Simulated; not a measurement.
# LaSiRu: a trial structure relaxed, part 3 of 3

Aim: relax a trial structure of LaSiRu and see where it ends.

DFT PBE, scalar-relativistic, plane waves, PAW. The steps go on from the part before.

### 4 Spin check on a coarse mesh

input.yaml

```yaml
crystal:
  lattice:
    - [3.9139758971, 0.0, 0.0]
    - [-1.9569879485, 3.3896025567, 0.0]
    - [0.0, 0.0, 10.89547635]
  atoms:
    - { symbol: La, position: [0.3333333333, 0.6666666667, 0.7535560413] }
    - { symbol: La, position: [0.6666666667, 0.3333333333, 0.2464439587] }
    - { symbol: Si, position: [0.3333333333, 0.6666666667, 0.4575838016] }
    - { symbol: Si, position: [0.6666666667, 0.3333333333, 0.5424161984] }
    - { symbol: Ru, position: [0.3333333333, 0.6666666667, 0.0321863177], spin: 1.0 }
    - { symbol: Ru, position: [0.6666666667, 0.3333333333, 0.9678136823], spin: 1.0 }
basis:
  ecutwfc: 420
kpoints:
  mp_grid: { grid: [6, 6, 2] }
hamiltonian:
  xc: pbe
scf:
  occupations: { method: gaussian, width: 0.1 }
  lower_state_search: "off"
output:
  forces: true
  stress: true
  eigenvalues: true
  populations: true
magnetization:
  spin_polarized: true
```

Command:

```sh
> dft run input.yaml --threads 1 --pin off --max-ram 2560MiB --backend cpu --events-out ev --progress --plain --runs-dir out
```

Log (excerpt; [...] marks lines left out):

```text
[...]
SCF converged after 15 iterations
Magnetization: 0.0001 μB (31.0000 up, 31.0000 down)
Absolute magnetization: 0.0001 μB (∫|ρ↑−ρ↓|, with the PAW one-centre terms)
Spin contamination: 0.0000 ħ² per cell (⟨S²⟩ above its minimum at these occupations)
[...]
        0.000000       0.000000      -0.098396
  P = ⅓ Tr σ = -0.1594 GPa (-1.594 kbar)
--- Band table (eV; the first three rows and the last of 28) ---
[...]
--- Löwdin populations: 6 sites ---
  site symbol       q [e]    m [muB]
     0     La     10.8736     0.0000
     1     La     10.8736     0.0000
     2     Si      4.0641     0.0000
     3     Si      4.0641     0.0000
     4     Ru     15.9449    -0.0000
     5     Ru     15.9449    -0.0000
  spilling = 0.003785 (of n_electrons = 62.000000)
```

It took 30 s on 1 thread of Arm Neoverse V1, shared host; peak memory 0.48 GiB.

Per atom:

```
atom  Löwdin electrons
 La1             10.87
 La2             10.87
 Si3              4.06
 Si4              4.06
 Ru5             15.94
 Ru6             15.94
```

The Löwdin counts miss 0.23 of the 62 electrons, which the atomic orbitals do not span, so they are no charges.

The same cell is solved with trial moments on Ru. The largest site moment that stays is 0.00 μB and the cell's total 0.00 μB. The workflow keeps spin only above 0.25 μB on a site, so the next run goes without spin.

### 5 Final relaxation

The end of the coarse run is made exact in the group found at a tolerance of 0.06 Å and reduced to its primitive cell.

input.yaml

```yaml
crystal:
  lattice:
    - [3.9139758971, 0.0, 0.0]
    - [-1.9569879485, 3.3896025567, 0.0]
    - [0.0, 0.0, 10.89547635]
  atoms:
    - { symbol: La, position: [0.3333333333, 0.6666666667, 0.7535560413] }
    - { symbol: La, position: [0.6666666667, 0.3333333333, 0.2464439587] }
    - { symbol: Si, position: [0.3333333333, 0.6666666667, 0.4575838016] }
    - { symbol: Si, position: [0.6666666667, 0.3333333333, 0.5424161984] }
    - { symbol: Ru, position: [0.3333333333, 0.6666666667, 0.0321863177] }
    - { symbol: Ru, position: [0.6666666667, 0.3333333333, 0.9678136823] }
basis:
  ecutwfc: 420
kpoints:
  mp_grid: { grid: [12, 12, 4] }
hamiltonian:
  xc: pbe
scf:
  occupations: { method: gaussian, width: 0.1 }
output:
  forces: true
  stress: true
  eigenvalues: true
relax:
  adjacent_minimum: "off"
  f_tol: 0.01
  max_steps: 80
  cell: { stress_tol: 0.05 }
```

Command:

```sh
> dft run input.yaml --threads 1 --pin off --max-ram 2560MiB --backend cpu --events-out ev --progress --plain --runs-dir out
```

Log:

```text
Warning: RAYON_NUM_THREADS=1 ignored (pool sized by the plan → 1); use --threads N
Engine: dft, aarch64-unknown-linux-gnu
Pseudopotentials: kind: paw
Pseudopotential: La, paw, valence charge 11, recommended cutoff 420 eV (normal), La.paw
Pseudopotential: Si, paw, valence charge 4, recommended cutoff 420 eV (normal), Si.paw
Pseudopotential: Ru, paw, valence charge 16, recommended cutoff 420 eV (normal), Ru.paw
Functional definition: PBE
  parameter kappa = 0.804
  parameter beta = 0.06672455060314922
  exchange = pbe_x(kappa = kappa, mu = beta*pi^2/3)
  correlation = pbe_c(beta = beta)
Crystal: 6 atoms, lattice volume = 144.548 Å³
Basis set: ecut = 420 eV, 2881 PW (Γ), exchange–correlation on 54×54×150 points (8 copies of the dense FFT grid, shifted against one another)
Bands: 38, of which v1, the nominal top of the filled ones, is band 31 counted from 1 (30 counted from 0)
Symmetry: 12 space group operations
Space group: P-3m1 (ITA 164), of the structure as read, at distance tolerance 5.2e-5 Å
k-points: 69 of 576
Non-local potential: La, projectors of the file, l = 0: 3, l = 1: 2, l = 2: 2, l = 3: 3
Non-local potential: Si, projectors of the file, l = 0: 2, l = 1: 2, l = 2: 2
Non-local potential: Ru, projectors of the file, l = 0: 3, l = 1: 2, l = 2: 2, l = 3: 1
PAW form: soft (Blöchl's): semilocal exchange-correlation on the pseudo side does not see the compensation charge
PAW one-centre angular grid: La, 590 points (default); XC on 64 Gauss nodes
PAW one-centre angular grid: Si, 110 points (default); XC on 64 Gauss nodes
PAW one-centre angular grid: Ru, 590 points (default); XC on 64 Gauss nodes
Initial density: superposition of atomic densities (neutral atoms: chi_scale 0, normalization atom), corrected by the library's trained network
Initial wavefunctions: pseudopotential atomic-orbital guess
Functional: x = pbe(κ = 0.804, μ = 0.2195149727645171), c = pbe(β = 0.06672455060314922)
SCF iter   1: F=—  HF=-25529.785647 eV  |F-HF|=—  |Δ(HF+E_count)|=         —  Δρ=4.13e-3  dr2=3.02e-2  ethr=1.77e-3  ⟨swp⟩=7.4  Hψ=11616  notcnv=0
preconditioner: auto → Kerker (q_TF=auto, 2.369 Å⁻¹)  [metal: Δε(μ)=0.007 eV  Ē_g=7.984 eV  σ=0.100 eV  W_gap=0.04  n_scr=38 (ndim 8)  ℏωp=20.0 eV  f_vac=0.000  D(μ)=5.44/eV (n_scr^D=50)]
SCF iter   2: F=—  HF=-25529.786731 eV  |F-HF|=—  |Δ(HF+E_count)|=   1.08e-3  Δρ=2.00e-3  dr2=5.56e-3  ethr=4.87e-5  ⟨swp⟩=2.1  Hψ=4896  notcnv=0  defer=3
SCF iter   3: F=—  HF=-25529.787498 eV  |F-HF|=—  |Δ(HF+E_count)|=   7.68e-4  Δρ=7.64e-4  dr2=1.64e-3  ethr=8.96e-6  ⟨swp⟩=1.2  Hψ=2844  notcnv=0  defer=3
SCF iter   4: F=—  HF=-25529.787617 eV  |F-HF|=—  |Δ(HF+E_count)|=   1.18e-4  Δρ=2.29e-4  dr2=2.89e-4  ethr=2.65e-6  ⟨swp⟩=2.0  Hψ=3545  notcnv=0  defer=3
SCF iter   5: F=—  HF=-25529.787609 eV  |F-HF|=—  |Δ(HF+E_count)|=   7.42e-6  Δρ=6.26e-5  dr2=3.70e-5  ethr=4.66e-7  ⟨swp⟩=1.9  Hψ=3025  notcnv=0  defer=3
SCF iter   6: F=—  HF=-25529.787577 eV  |F-HF|=—  |Δ(HF+E_count)|=   3.25e-5  Δρ=2.30e-5  dr2=3.84e-6  ethr=5.97e-8  ⟨swp⟩=1.9  Hψ=3614  notcnv=0  defer=3
SCF iter   7: F=—  HF=-25529.787577 eV  |F-HF|=—  |Δ(HF+E_count)|=   8.13e-8  Δρ=8.63e-6  dr2=2.25e-7  ethr=6.19e-9  ⟨swp⟩=2.0  Hψ=3058  notcnv=0  defer=3
SCF iter   8: F=-25529.787577 eV  HF=-25529.787577 eV  |F-HF|=4.53e-9  |Δ(HF+E_count)|=   1.13e-8  Δρ=2.62e-6  dr2=1.62e-8  ethr=1.61e-10  ⟨swp⟩=13.8  Hψ=13253  notcnv=0
SCF 1 converged in 8 iterations: F = -25529.787577 eV  dr2 = 1.62e-8
relax step   1: F+E_penalty+E_count = -25529.78757668 eV  Δ(F+E_penalty+E_count) = +0.000e0 eV  max|allowed force component| = 1.048e-1 eV/Å  Δτ_max = 0.0000 Å  P = -0.197 GPa  Ω = 144.548 Å³  (8 SCF iters, dr2 threshold 1.00e-7 eV, accepted)
Crystal: 6 atoms, lattice volume = 144.240 Å³
Initial density: handed on by an earlier stage of this run
Initial wavefunctions: those handed on with the density
iter 1 solved again at ethr=3.84e-5 eV; its pass at ethr=3.10e-3 eV (dr2=2.38e-2 eV) is discarded
SCF iter   1: F=—  HF=-25529.789908 eV  |F-HF|=—  |Δ(HF+E_count)|=         —  Δρ=1.55e-3  dr2=2.41e-2  ethr=3.84e-5  ⟨swp⟩=1.1  Hψ=12358  notcnv=0
preconditioner: auto → Kerker (q_TF=auto, 2.370 Å⁻¹)  [metal: Δε(μ)=0.005 eV  Ē_g=7.984 eV  σ=0.100 eV  W_gap=0.03  n_scr=38 (ndim 8)  ℏωp=20.0 eV  f_vac=0.000  D(μ)=5.41/eV (n_scr^D=50)]
SCF iter   2: F=—  HF=-25529.788862 eV  |F-HF|=—  |Δ(HF+E_count)|=   1.05e-3  Δρ=6.51e-4  dr2=7.50e-3  ethr=3.84e-5  ⟨swp⟩=1.0  Hψ=2622  notcnv=0
SCF iter   3: F=—  HF=-25529.788428 eV  |F-HF|=—  |Δ(HF+E_count)|=   4.34e-4  Δρ=1.77e-4  dr2=6.02e-4  ethr=1.21e-5  ⟨swp⟩=1.0  Hψ=2626  notcnv=0
SCF iter   4: F=—  HF=-25529.788395 eV  |F-HF|=—  |Δ(HF+E_count)|=   3.36e-5  Δρ=5.83e-5  dr2=1.72e-5  ethr=9.70e-7  ⟨swp⟩=2.0  Hψ=2780  notcnv=0
SCF iter   5: F=—  HF=-25529.788370 eV  |F-HF|=—  |Δ(HF+E_count)|=   2.47e-5  Δρ=1.80e-5  dr2=1.49e-6  ethr=2.77e-8  ⟨swp⟩=2.1  Hψ=4738  notcnv=0
SCF iter   6: F=-25529.788370 eV  HF=-25529.788370 eV  |F-HF|=4.55e-8  |Δ(HF+E_count)|=   1.22e-7  Δρ=7.06e-6  dr2=1.42e-7  ethr=9.68e-10  ⟨swp⟩=9.2  Hψ=13929  notcnv=0
SCF 2 converged in 6 iterations: F = -25529.788370 eV  dr2 = 1.42e-7
relax step   2: F+E_penalty+E_count = -25529.78836986 eV  Δ(F+E_penalty+E_count) = -7.932e-4 eV  max|allowed force component| = 3.361e-2 eV/Å  Δτ_max = 0.0066 Å  P = +0.096 GPa  Ω = 144.240 Å³  energy of the carried Pulay correction = +4.494e-5 eV  (6 SCF iters, dr2 threshold 6.00e-7 eV, accepted)
Crystal: 6 atoms, lattice volume = 144.357 Å³
iter 1 solved again at ethr=1.54e-6 eV; its pass at ethr=3.10e-3 eV (dr2=9.58e-4 eV) is discarded
SCF iter   1: F=—  HF=-25529.788526 eV  |F-HF|=—  |Δ(HF+E_count)|=         —  Δρ=3.34e-4  dr2=9.78e-4  ethr=1.54e-6  ⟨swp⟩=1.1  Hψ=12301  notcnv=0
preconditioner: auto → Kerker (q_TF=auto, 2.370 Å⁻¹)  [metal: Δε(μ)=0.013 eV  Ē_g=7.984 eV  σ=0.100 eV  W_gap=0.07  n_scr=38 (ndim 8)  ℏωp=20.0 eV  f_vac=0.000  D(μ)=5.42/eV (n_scr^D=50)]
SCF iter   2: F=—  HF=-25529.788481 eV  |F-HF|=—  |Δ(HF+E_count)|=   4.51e-5  Δρ=1.38e-4  dr2=2.78e-4  ethr=1.54e-6  ⟨swp⟩=1.0  Hψ=2622  notcnv=0
SCF iter   3: F=—  HF=-25529.788466 eV  |F-HF|=—  |Δ(HF+E_count)|=   1.55e-5  Δρ=3.70e-5  dr2=1.91e-5  ethr=4.49e-7  ⟨swp⟩=1.2  Hψ=2637  notcnv=0
SCF iter   4: F=—  HF=-25529.788437 eV  |F-HF|=—  |Δ(HF+E_count)|=   2.88e-5  Δρ=1.15e-5  dr2=7.25e-7  ethr=3.08e-8  ⟨swp⟩=2.3  Hψ=3955  notcnv=0
iter 5 did not close the SCF: its close was put off for the readings that it lacked (scf_convergence_deferred on its scf_iter line)
SCF iter   5: F=-25529.788437 eV  HF=-25529.788437 eV  |F-HF|=5.02e-8  |Δ(HF+E_count)|=   6.15e-8  Δρ=3.79e-6  dr2=6.84e-8  ethr=1.17e-9  ⟨swp⟩=2.2  Hψ=4149  notcnv=0
SCF iter   6: F=-25529.788437 eV  HF=-25529.788437 eV  |F-HF|=1.14e-8  |Δ(HF+E_count)|=   8.35e-9  Δρ=2.20e-6  dr2=1.46e-8  ethr=1.10e-10  ⟨swp⟩=4.4  Hψ=12300  notcnv=0
SCF 3 converged in 6 iterations: F = -25529.788437 eV  dr2 = 1.46e-8
relax step   3: F+E_penalty+E_count = -25529.78843692 eV  Δ(F+E_penalty+E_count) = -6.706e-5 eV  max|allowed force component| = 2.387e-3 eV/Å  Δτ_max = 0.0014 Å  P = -0.003 GPa  Ω = 144.357 Å³  energy of the carried Pulay correction = +2.795e-5 eV  (6 SCF iters, dr2 threshold 7.06e-8 eV, accepted)
Initial wavefunctions: pseudopotential atomic-orbital guess (no wavefunctions were taken with the density)
iter 1 solved again at ethr=2.45e-6 eV; its pass at ethr=3.10e-3 eV (dr2=1.52e-3 eV) is discarded
SCF iter   1: F=—  HF=-25529.788432 eV  |F-HF|=—  |Δ(HF+E_count)|=         —  Δρ=3.74e-6  dr2=3.51e-8  ethr=2.45e-6  ⟨swp⟩=3.2  Hψ=19179  notcnv=0
eigensolver tolerance schedule: the retry pair's looser diagonalisation over-reported the residual by 43278.03 of it (diagonalisation noise at an unbounded share of the residual, at the tolerance the schedule requests for it); recorded, not acted on — ethr = c·dr2/N_el stays at c = 1.0e-1
preconditioner: auto → Kerker (q_TF=auto, 2.370 Å⁻¹)  [metal: Δε(μ)=0.014 eV  Ē_g=7.984 eV  σ=0.100 eV  W_gap=0.08  n_scr=38 (ndim 8)  ℏωp=20.0 eV  f_vac=0.000  D(μ)=5.42/eV (n_scr^D=50)]
SCF iter   2: F=—  HF=-25529.788406 eV  |F-HF|=—  |Δ(HF+E_count)|=   2.64e-5  Δρ=1.51e-6  dr2=2.57e-9  ethr=5.66e-11  ⟨swp⟩=4.0  Hψ=8498  notcnv=0
SCF iter   3: F=—  HF=-25529.788406 eV  |F-HF|=—  |Δ(HF+E_count)|=  3.17e-10  Δρ=8.21e-7  dr2=1.32e-9  ethr=4.15e-12  ⟨swp⟩=1.4  Hψ=2747  notcnv=0
SCF iter   4: F=—  HF=-25529.788406 eV  |F-HF|=—  |Δ(HF+E_count)|=  1.64e-10  Δρ=2.06e-7  dr2=2.11e-10  ethr=2.13e-12  ⟨swp⟩=2.2  Hψ=3872  notcnv=0
iter 5 did not close the SCF: its close was put off for the readings that it lacked (scf_convergence_deferred on its scf_iter line)
SCF iter   5: F=-25529.788406 eV  HF=-25529.788406 eV  |F-HF|=4.37e-11  |Δ(HF+E_count)|=  7.28e-12  Δρ=1.10e-7  dr2=4.86e-11  ethr=1.00e-12  ⟨swp⟩=1.3  Hψ=2683  notcnv=0
SCF iter   6: F=-25529.788406 eV  HF=-25529.788406 eV  |F-HF|=1.82e-11  |Δ(HF+E_count)|=  3.64e-12  Δρ=6.18e-8  dr2=1.47e-11  ethr=1.00e-12  ⟨swp⟩=7.3  Hψ=11177  notcnv=0
SCF 4 converged in 6 iterations: F = -25529.788406 eV  dr2 = 1.47e-11
relax step   4: F+E_penalty+E_count = -25529.78840600 eV  Δ(F+E_penalty+E_count) = +3.092e-5 eV  max|allowed force component| = 2.397e-3 eV/Å  Δτ_max = 0.0000 Å  P = -0.003 GPa  Ω = 144.357 Å³  stress off target by 1.14e-2 GPa  SCF on the basis re-selected at this cell (its energy is not comparable with the rows above)  (6 SCF iters)
basis re-selected at this cell: Δ(F+E_penalty+E_count) = +3.092e-5 eV, ΔP = +0.000 GPa vs the last step (what re-selecting the basis moved, of the pressure what is left beyond the Pulay correction that the steps carried, after the strain that the cell walked since its last selection, with what the two solves' SCF thresholds leave and, on support functions, any second-order correction that the steps lacked; it is no measure of the basis error at this ecutwfc). This SCF's stress stands 1.14e-2 GPa from its target on what of the cell is left free (relax.cell.stress_tol is 5.00e-2 GPa) and its largest allowed force component is 2.40e-3 eV/Å (relax.f_tol is 1.00e-2 eV/Å): within both
SCF converged after 6 iterations
Free energy (F): -25529.788406 eV
Harris-Foulkes:  -25529.788406 eV  (|F-HF|=1.82e-11)
Internal energy: -25529.761309 eV  (E = F + TS)
E sigma→0 (E₀):  -25529.774858 eV
Entropy (-TS):   -0.027097 eV (-4.516 meV/atom)
Fermi energy:    11.678290 eV
--- Per-component energies (eV) ---
  E_band       = -493.757118
  E_kinetic    = 1496.106436
  E_local      = -8929.318981  (includes V_loc(G=0)·N_el)
  E_nonlocal   = 931.640947
  E_hartree    = 3725.619993
  E_xc         = -768.710501
  E_vxc        = -864.995166  (∫ρ·V_xc dr)
  E_paw        = -18781.302353  (= ΣΔE_a)
  E_vpaw       = -578.429569  (= ΣTr[D̂ρ^β])
  E_aug_tail   = -0.000368  (compensation charges beyond the density's cutoff)
  E_ewald      = -3203.796483
  E_smearing   = -0.027097  (= −TS)
  E_closure    = 0.000000  (closes the sum)
  Σ components = -25529.788406   (vs F -25529.788406, Δ=0.00e0)
--- Forces (eV/Å), atoms counted from 1 ---
  atom   1  La     0.00000000    -0.00000000     0.00210414
  atom   2  La    -0.00000000     0.00000000    -0.00210414
  atom   3  Si     0.00000000     0.00000000    -0.00239720
  atom   4  Si    -0.00000000    -0.00000000     0.00239720
  atom   5  Ru     0.00000000    -0.00000000     0.00049807
  atom   6  Ru    -0.00000000     0.00000000    -0.00049807
  max |Σ_I F_I| component: 9.25e-18 eV/Å
--- Stress (GPa, compression-positive) ---
        0.000827      -0.000000       0.000000
        0.000000       0.000827      -0.000000
        0.000000      -0.000000      -0.011431
  P = ⅓ Tr σ = -0.0033 GPa (-0.033 kbar)
--- Band table (eV; the first three rows and the last of 69) ---
  k-point 0: bands = ["-61.0136", "-60.6340", "-31.4477", "-31.4477", "-30.7458", "-30.6788", "-30.4320", "-30.4320", "-20.9045", "-20.8992", "-4.8548", "-4.7327", "-4.2793", "-4.2793", "-4.2755", "-4.2755", "1.0765", "6.9470", "7.1424", "7.9994", "7.9994", "8.5590", "8.5590", "9.1821", "9.2238", "10.5490", "10.5490", "10.7260", "11.0677", "11.1700", "11.1700", "12.0417", "12.0417", "12.1065", "12.8930", "12.8930", "13.0598", "13.3221"]
  k-point 1: bands = ["-61.0136", "-60.6340", "-31.4476", "-31.4476", "-30.7458", "-30.6788", "-30.4320", "-30.4320", "-20.9043", "-20.8994", "-4.8382", "-4.7504", "-4.2797", "-4.2797", "-4.2750", "-4.2750", "1.0835", "6.6434", "7.4852", "7.9983", "7.9983", "8.5598", "8.5598", "9.0691", "9.4713", "10.4002", "10.5494", "10.5494", "11.1184", "11.1779", "11.1779", "12.0266", "12.0266", "12.2574", "12.9106", "12.9106", "13.0401", "13.2983"]
  k-point 2: bands = ["-61.0136", "-60.6340", "-31.4476", "-31.4476", "-30.7457", "-30.6788", "-30.4320", "-30.4320", "-20.9040", "-20.8997", "-4.8059", "-4.7837", "-4.2801", "-4.2801", "-4.2746", "-4.2746", "1.0905", "6.4938", "7.6747", "7.9971", "7.9971", "8.5605", "8.5605", "9.0273", "9.8196", "10.0027", "10.5498", "10.5498", "11.0337", "11.1859", "11.1859", "12.0117", "12.0117", "12.5490", "12.9279", "12.9279", "12.9342", "13.2635"]
  k-point 68: bands = ["-60.8256", "-60.8256", "-31.5952", "-31.1338", "-31.1338", "-30.5154", "-30.5154", "-30.2799", "-20.8116", "-20.8116", "-4.8390", "-4.8390", "-4.8137", "-4.8041", "-4.6054", "-4.6054", "3.9836", "3.9836", "7.0946", "7.1904", "8.3332", "8.3332", "8.5327", "9.2029", "9.2029", "9.8365", "9.8365", "10.6385", "10.6385", "10.8854", "11.2118", "12.4363", "12.5892", "13.1590", "13.1590", "13.2218", "13.2218", "13.4613"]
--- Relaxed structure (3 steps of the walk, 3 accepted, 1 SCFs on fresh bases) ---
  F+E_penalty+E_count = -25529.78840600 eV   max|allowed force component| = 2.397e-3 eV/Å   (the final SCF, on the basis selected at the relaxed cell)
  cell:  # Å, volume = 144.3567 Å³
    - [3.9117518658452424, -2.8851076897798253e-11, 2.2981280974723508e-33]
    - [-1.9558759328976352, 3.387676489137583, 5.9239360065636654e-34]
    - [6.397382353312993e-33, 5.5977095591488685e-33, 10.893405048443547]
  atoms:
    - { symbol: La, position: [0.33333333333333326, 0.6666666666666665, 0.7532621257080747] }
    - { symbol: La, position: [0.6666666666666666, 0.33333333333333326, 0.24673787429192534] }
    - { symbol: Si, position: [0.33333333333333326, 0.6666666666666665, 0.4573096324400015] }
    - { symbol: Si, position: [0.6666666666666666, 0.33333333333333326, 0.5426903675599984] }
    - { symbol: Ru, position: [0.33333333333333326, 0.6666666666666665, 0.03171045386362523] }
    - { symbol: Ru, position: [0.6666666666666666, 0.33333333333333326, 0.9682895461363747] }
```

Wall time 1.8 min (1 thread of Arm Neoverse V1, shared host); peak memory 0.6 GiB.

Relaxation path:

```
step  energy from step 1 (eV/cell)  largest force component (eV/Å)  pressure (GPa)  volume (Å³)
   1                        0.0000                          0.1048           -0.20       144.55
   2                       -0.0008                          0.0336            0.10       144.24
   3                       -0.0009                          0.0024            0.00       144.36
   4                       -0.0008                          0.0024            0.00       144.36
```

Step 1 is the start. Step 4 repeats the geometry before it on a plane-wave basis chosen anew for that cell, so its energy need not be comparable with the rows above.

|  | before | after | change |
| --- | --- | --- | --- |
| a (Å) | 3.914 | 3.912 | -0.1 % |
| b (Å) | 3.914 | 3.912 | -0.1 % |
| c (Å) | 10.895 | 10.893 | 0.0 % |
| volume (Å³/atom) | 24.09 | 24.06 | -0.1 % |
| shortest distance (Å) | 2.366 | 2.362 | -0.2 % |
| space group (0.01 Å) | P-3m1 | P-3m1 | same |

The run keeps the 12 symmetry operations of the start, so it could not have lowered the symmetry.

### 6 Outcome

The summary covers parts 1 to 3. Changes of volume or cell count from the first structure of part 1.

| quantity | value |
| --- | --- |
| symmetry at the end (tolerance 0.05 Å) | space group P-3m1 (No. 164) |
| conventional cell | a = 3.912 Å, b = 3.912 Å, c = 10.893 Å, α = 90.00°, β = 90.00°, γ = 120.00° |
| volume | 24.06 Å³/atom |
| energy over the elements | -0.10 eV/atom |
| gap on the mesh | none (metal) |

What this shows: The space group P-3m1 (No. 164) is kept, and the volume per atom grows by 6.3 % from the first guess. It lies below the elements, which doesn't yet make it stable: competing phases were not computed in this session. No finished test with a distortion of lower symmetry is shown, so the end may be a saddle point. Spin-orbit coupling is left out for La. Other magnetic orders were not searched.
